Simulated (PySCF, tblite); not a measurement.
# C₄H₄F₃OSe+: geometry, infrared bands and NMR shifts

Wanted: the infrared bands and NMR shifts of C₄H₄F₃OSe+ (`[O+]#C[Se][C@@H](F)CC(F)F`), by calculation.

The runs use tblite 0.8.0 and PySCF 2.14.0, with density-fitted response routines of our own; the level of theory stands in each step. All values are computed, except where a source is named. Atoms count from 0, in the outputs and in this text.

**1. Starting geometry**

13 atoms, charge 1, multiplicity 1; geometry from: force field or distance geometry start.

Bonds of the start (Å): O0–C1 1.16, C1–Se2 1.89, Se2–C3 1.97, C3–F4 1.39, C3–C5 1.53, C5–C6 1.51, C6–F7 1.40, C6–F8 1.36, C3–H9 1.09, C5–H10 1.09, C5–H11 1.11, C6–H12 1.10.

**2. Geometry optimisation with GFN2-xTB**

The job: settings as JSON, then the geometry in Å.

```
{"job": {"kind": "relax", "xc": "GFN2-xTB", "basis": "xTB"}, "charge": 1, "multiplicity": 1}
O      3.022400    -1.697600     0.736100
C      2.366800    -0.765800     0.957000
Se     1.308400     0.751400     1.367600
C      0.332600     1.217000    -0.276600
F      0.973400     0.551300    -1.312400
C     -1.081700     0.621200    -0.259900
C     -1.033100    -0.888500    -0.153200
F     -0.383800    -1.235500     1.033200
F     -2.276900    -1.448700    -0.111900
H      0.347900     2.289100    -0.462200
H     -1.564700     0.893900    -1.203500
H     -1.567400     1.017500     0.655200
H     -0.448100    -1.304900    -0.987200
```

Started as:

```console
$ OMP_NUM_THREADS=1 python probes_run.py task.json out
```

This one command runs all jobs of the session in turn.

The log of the run:

```text
step      E/eV     max force
  0    -857.19852    3.984
  1    -857.40044    7.308
  2    -857.71730    1.263
  3    -857.82317    1.042
  4    -857.85588    0.694
  5    -857.87789    0.511
  6    -857.89852    0.532
  7    -857.90819    0.388
  8    -857.91599    0.263
  9    -857.92354    0.460
 10    -857.92920    0.408
 11    -857.93302    0.162
 12    -857.93585    0.185
 13    -857.93911    0.259
 14    -857.94271    0.264
 15    -857.94546    0.159
 16    -857.94761    0.114
 17    -857.94978    0.200
 18    -857.95190    0.239
 19    -857.95363    0.151
 20    -857.95493    0.096
 21    -857.95619    0.131
 22    -857.95762    0.200
 23    -857.95890    0.153
 24    -857.95976    0.065
 25    -857.96048    0.088
 26    -857.96152    0.206
 27    -857.96316    0.293
 28    -857.96510    0.263
 29    -857.96657    0.122
 30    -857.96749    0.063
 31    -857.96821    0.117
 32    -857.96903    0.140
 33    -857.96980    0.093
 34    -857.97031    0.049
 35    -857.97063    0.049
 36    -857.97093    0.068
 37    -857.97128    0.059
 38    -857.97163    0.052
 39    -857.97192    0.062
 40    -857.97214    0.085
 41    -857.97234    0.067
 42    -857.97254    0.043
 43    -857.97275    0.046
 44    -857.97298    0.074
 45    -857.97324    0.076
 46    -857.97348    0.047
 47    -857.97371    0.055
 48    -857.97398    0.070
 49    -857.97434    0.094
 50    -857.97477    0.072
 51    -857.97518    0.051
 52    -857.97559    0.050
 53    -857.97598    0.082
 54    -857.97631    0.081
 55    -857.97653    0.045
 56    -857.97668    0.032
 57    -857.97679    0.040
 58    -857.97690    0.047
 59    -857.97701    0.033
 60    -857.97705    0.017
 61    -857.97707    0.013
 62    -857.97708    0.018
 63    -857.97710    0.020
 64    -857.97712    0.012
 65    -857.97713    0.011
 66    -857.97714    0.010
 67    -857.97715    0.015
 68    -857.97717    0.018
 69    -857.97718    0.013
 70    -857.97720    0.011
 71    -857.97721    0.011
 72    -857.97723    0.017
 73    -857.97725    0.022
 74    -857.97727    0.013
 75    -857.97728    0.007
```

Relaxation path: (not every step is listed)

```tsv
step	energy from step 0 (eV)	largest force (eV/Å)
0	0.0000	3.9835
1	-0.2019	7.3077
2	-0.5188	1.2628
3	-0.6246	1.0422
4	-0.6574	0.6937
5	-0.6794	0.5107
6	-0.7000	0.5321
7	-0.7097	0.3884
8	-0.7175	0.2626
14	-0.7442	0.2641
20	-0.7564	0.0963
26	-0.7630	0.2056
32	-0.7705	0.1405
38	-0.7731	0.0522
44	-0.7745	0.0736
50	-0.7763	0.0721
56	-0.7782	0.0322
62	-0.7786	0.0177
68	-0.7786	0.0185
70	-0.7787	0.0112
71	-0.7787	0.0112
72	-0.7787	0.0173
73	-0.7787	0.0217
74	-0.7787	0.0128
75	-0.7788	0.0075
```

Close pairs (by a distance rule), those that changed most:

```tsv
bond	before (Å)	after (Å)	change (Å)
Se2–C3	1.968	2.140	+0.172
C1–Se2	1.895	1.728	-0.167
C3–F4	1.388	1.332	-0.056
C6–F8	1.365	1.331	-0.034
C3–C5	1.535	1.502	-0.033
O0–C1	1.161	1.129	-0.032
C6–F7	1.396	1.372	-0.024
C5–C6	1.514	1.535	+0.021
```

The end geometry stands in the next job.

**3. Infrared spectrum with GFN2-xTB**

The job: settings as JSON, then the geometry in Å.

```
{"job": {"kind": "ir", "xc": "GFN2-xTB", "basis": "xTB"}, "charge": 1, "multiplicity": 1}
O      2.832948    -1.568446     0.876272
C      2.266931    -0.611377     1.071711
Se     1.497691     0.889481     1.449915
C      0.364772     1.147538    -0.347267
F      1.105858     0.580498    -1.298137
C     -1.023321     0.583365    -0.244685
C     -1.066235    -0.950939    -0.243457
F     -0.193184    -1.403246     0.713598
F     -2.279612    -1.370330     0.108669
H      0.393017     2.238795    -0.460484
H     -1.602620     0.936003    -1.106771
H     -1.519205     0.948142     0.660418
H     -0.781427    -1.418998    -1.197510
```

The log of the run:

```text
mode    cm-1     km/mol
  1      38.4      1.51
  2      50.2      1.63
  3      84.1      0.24
  4     102.0      9.33
  5     154.6      0.35
  6     203.3      7.16
  7     228.2      0.51
  8     334.7      2.02
  9     356.3     13.74
 10     402.9     23.82
 11     434.5     33.67
 12     447.9     59.03
 13     515.8      7.67
 14     610.6      8.15
 15     634.9     11.67
 16     842.9      1.69
 17     933.9     24.64
 18     988.6    185.04
 19    1037.9    131.16
 20    1089.4     79.89
 21    1112.6     65.99
 22    1137.7    109.82
 23    1146.5     45.20
 24    1237.5      3.16
 25    1246.1     22.06
 26    1259.5     27.13
 27    1312.4     73.83
 28    1390.6     57.90
 29    2169.4    999.91
 30    2895.4      7.15
 31    2905.5      5.27
 32    2944.2     29.14
 33    2976.5     12.61
```

The strongest bands and the atoms that carry them (share of the mass-weighted mode):

```tsv
cm⁻¹	km/mol	atoms
448	59.0	C3 51 %, C1 13 %, F4 11 %
989	185.0	C6 37 %, H10 17 %, F7 17 %, H9 13 %
1038	131.2	C6 24 %, C5 21 %, H9 19 %, C3 16 %
1089	79.9	H9 31 %, H10 22 %, C6 20 %
1113	66.0	C6 34 %, F8 21 %, H9 17 %, H11 11 %
1138	109.8	C6 19 %, H9 18 %, H10 16 %, H11 10 %
1312	73.8	H11 30 %, C5 27 %, H12 14 %, C6 13 %
2169	999.9	C1 62 %, O0 38 %
```

**4. Nuclear shieldings: PBE0/pcSseg-1**

The job, as its differences from that of step 3:

```diff
@@ -1,2 +1,2 @@
-{"job": {"kind": "ir", "xc": "GFN2-xTB", "basis": "xTB"}, "charge": 1, "multiplicity": 1}
+{"job": {"kind": "nmr", "xc": "PBE0", "basis": "pcSseg-1"}, "charge": 1, "multiplicity": 1}
 O      2.832948    -1.568446     0.876272
```

Level: GIAO PBE0/pcSseg-1 NMR shielding, non-relativistic, gas phase.

The log of the run:

```text
coarse grid: 59024 points
cycle   1  E = -2929.4506248135  dE =  8.397e-01  |g| = 1.264e+00  |ddm| = 3.468e+00
cycle   2  E = -2928.7406071136  dE =  7.100e-01  |g| = 2.301e+00  |ddm| = 1.861e+00
cycle   3  E = -2929.6274612590  dE = -8.869e-01  |g| = 5.400e-01  |ddm| = 1.393e+00
cycle   4  E = -2929.6766891571  dE = -4.923e-02  |g| = 1.477e-01  |ddm| = 3.448e-01
cycle   5  E = -2929.6800143991  dE = -3.325e-03  |g| = 4.900e-02  |ddm| = 1.044e-01
cycle   6  E = -2929.6803063945  dE = -2.920e-04  |g| = 6.769e-03  |ddm| = 3.378e-02
cycle   7  E = -2929.6803135498  dE = -7.155e-06  |g| = 3.024e-03  |ddm| = 6.814e-03
final grid: 125416 points
cycle   8  E = -2929.6802358692  dE =  3.284e-06  |g| = 4.880e-03  |ddm| = 6.411e-03
cycle   9  E = -2929.6802242919  dE =  1.158e-05  |g| = 8.676e-03  |ddm| = 9.887e-03
cycle  10  E = -2929.6802409996  dE = -1.671e-05  |g| = 1.260e-03  |ddm| = 6.521e-03
cycle  11  E = -2929.6802413002  dE = -3.006e-07  |g| = 1.745e-04  |ddm| = 7.343e-04
cycle  12  E = -2929.6802413058  dE = -5.653e-09  |g| = 2.850e-05  |ddm| = 1.110e-04
cycle  13  E = -2929.6802413060  dE = -1.410e-10  |g| = 7.092e-06  |ddm| = 2.690e-05
converged SCF energy = -2929.6802413060

GIAO shielding tensors (ppm)
atom      isotropic    diamagn.    paramagn.     s11        s22        s33       span
  0 O     -103.225     395.595    -498.820   -332.642   -199.129    222.096    554.738
  1 C        8.433     263.957    -255.524   -121.307   -103.205    249.811    371.118
  2 Se    1563.747    2995.385   -1431.639   1224.789   1421.389   2045.063    820.274
  3 C       46.459     242.586    -196.126      6.389     43.785     89.205     82.816
  4 F      265.173     474.365    -209.192    128.427    217.895    449.198    320.772
  5 C      139.057     253.356    -114.299    130.474    131.771    154.928     24.454
  6 C       67.538     238.906    -171.369     47.027     62.913     92.674     45.648
  7 F      303.248     478.328    -175.081    230.768    285.394    393.581    162.813
  8 F      299.556     467.902    -168.345    192.920    309.925    395.824    202.904
  9 H       23.705      26.950      -3.245     21.159     23.026     26.929      5.770
 10 H       27.948      27.613       0.335     23.872     26.096     33.876     10.005
 11 H       28.652      29.158      -0.505     25.715     27.345     32.897      7.183
 12 H       24.652      28.229      -3.577     21.723     24.205     28.028      6.305
```

Run time: 63 s. Hardware: 1 thread of Intel Xeon at 2.70GHz, shared host; peak memory 0.89 GiB.

The references, computed at this level on geometries of the same kind, shield at (ppm): 1H TMS 31.72, 13C TMS 186.9, 19F CFCl3 170.9, 17O H2O 336.1, 77Se Me2Se 1758. Their shielding less the atom's gives the shift. The references are single molecules in the gas phase, so shifts against H2O, NH3, PH3, H3PO4 or CFCl3 are not on the usual liquid scales and can be off by tens of ppm.

```tsv
atoms	environment	σ (ppm)	δ (ppm)
C1	acylium carbon	8.4	178.5
C3	sp3 CH bonded to F and Se	46.5	140.5
C6	sp3 CH bonded to 2 F	67.5	119.4
C5	sp3 CH2	139.1	47.9
H9	hydrogen on an sp3 CH bonded to F and Se	23.70	8.01
H12	hydrogen on an sp3 CH bonded to 2 F	24.65	7.06
H10	hydrogen on an sp3 CH2	27.95	3.77
H11	hydrogen on an sp3 CH2	28.65	3.06
O0	oxygen bonded to C	-103.2	439.3
Se2	selenium bonded to 2 C	1564	195
F4	fluorine on an sp3 carbon	265.2	-94.2
F8	fluorine of a CF2 group	299.6	-128.6
F7	fluorine of a CF2 group	303.2	-132.3
```

The run also stored atomic charges by several schemes (e):

```tsv
atoms	Mulliken	IAO	Hirshfeld	ESP fit
O0	-0.06	-0.06	0.04	0.01
C1	0.37	0.33	0.26	0.32
Se2	0.30	0.46	0.34	0.30
C3	0.15	0.18	0.13	0.08
F4	-0.22	-0.23	-0.03	-0.14
C5	-0.28	-0.33	-0.08	-0.07
C6	0.54	0.45	0.16	0.28
F7	-0.32	-0.33	-0.09	-0.21
F8	-0.25	-0.26	-0.06	-0.17
```

Mayer bond orders: O0–C1 2.36, C1–Se2 1.33, Se2–C3 0.80, C3–F4 0.97, C3–C5 0.99, C5–C6 0.99, C6–F7 0.89, C6–F8 1.01.

Orbitals, density, ELF and potential are computed afterwards from the orbital file.

Frontier orbitals at PBE0/pcSseg-1, with the share of their density that lies nearest to each atom:

```tsv
orbital	energy (eV)	lies on
HOMO	-13.80	Se2 49 %; F7 9 %; O0 8 %
LUMO	-8.55	C1 34 %; C3 22 %; O0 20 %
```

ELF in a plane through or near 6 of the atoms.

Ten even steps from '0' (0.00) to '9' (1.00):
```
0000000000000000000000000000
0000000000000000000000000000
0000000000000000000000000000
0000000000004996000000000000
0000000010008999200000000000
0000003453018999100000000000
0000025675227996014510000000
0000014566444527589983000000
0000013454445389399994000000
0000025676212355258741000000
0000246326300028972000000000
0003677865104432442110000000
0003772574037761255642000000
0002688861047852357853000000
0000256630025630047741000000
0000001000001100023210000000
0000000000000000000000000000
0000000000000000000000000000
0000000000000000000000000000
0000000000000000000000000000
```
The map spans 11.4 Å across and 9.8 Å up, centred on the molecule. Atoms in the plane (x, y in Å): O0 (-3.1, -1.2), C3 (-0.1, 1.2), C5 (1.1, 0.4), C6 (1.0, -1.1), H9 (0.0, 2.3), H10 (2.0, 0.8).

On the surface of density 0.002 e/bohr³ the electrostatic potential runs from 2.36 V near F8 to 6.87 V near H9.

**5. Results**

| quantity | value |
| --- | --- |
| strongest single infrared mode (GFN2-xTB) | 2169 cm⁻¹, 1000 km/mol |
| zero-point energy (GFN2-xTB) | 47.5 kcal/mol |
| 13C shifts against TMS (PBE0/pcSseg-1) | 178.5, 140.5, 119.4, 47.9 ppm |
| 1H shifts against TMS (PBE0/pcSseg-1) | 8.01, 7.06, 3.77, 3.06 ppm |
| 17O shifts against H2O (PBE0/pcSseg-1) | 439.3 ppm |
| 77Se shifts against Me2Se (PBE0/pcSseg-1) | 195 ppm |
| 19F shifts against CFCl3 (PBE0/pcSseg-1) | -94.2, -128.6, -132.3 ppm |

The optimisation took 75 steps and gained 0.779 eV; among the close pairs (by a distance rule), Se2–C3 changed most, from 1.968 to 2.140 Å. No mode is imaginary among the 33: a minimum at this level. The strongest single mode, at 2169 cm⁻¹, moves mainly C1 and O0. Unscaled tight-binding wavenumbers are off by several per cent, some by more. Its intensities can rank the bands wrongly. At PBE0/pcSseg-1: Shielding is most anisotropic at Se2 (span 820 ppm, paramagnetic term -1432 ppm). By nearest atom (PBE0/pcSseg-1), the HOMO sits on Se2 49 %; F7 9 % and the LUMO on C1 34 %; C3 22 %. Spin-orbit coupling is left out, which matters for shieldings and couplings at and beside the heavy atoms.
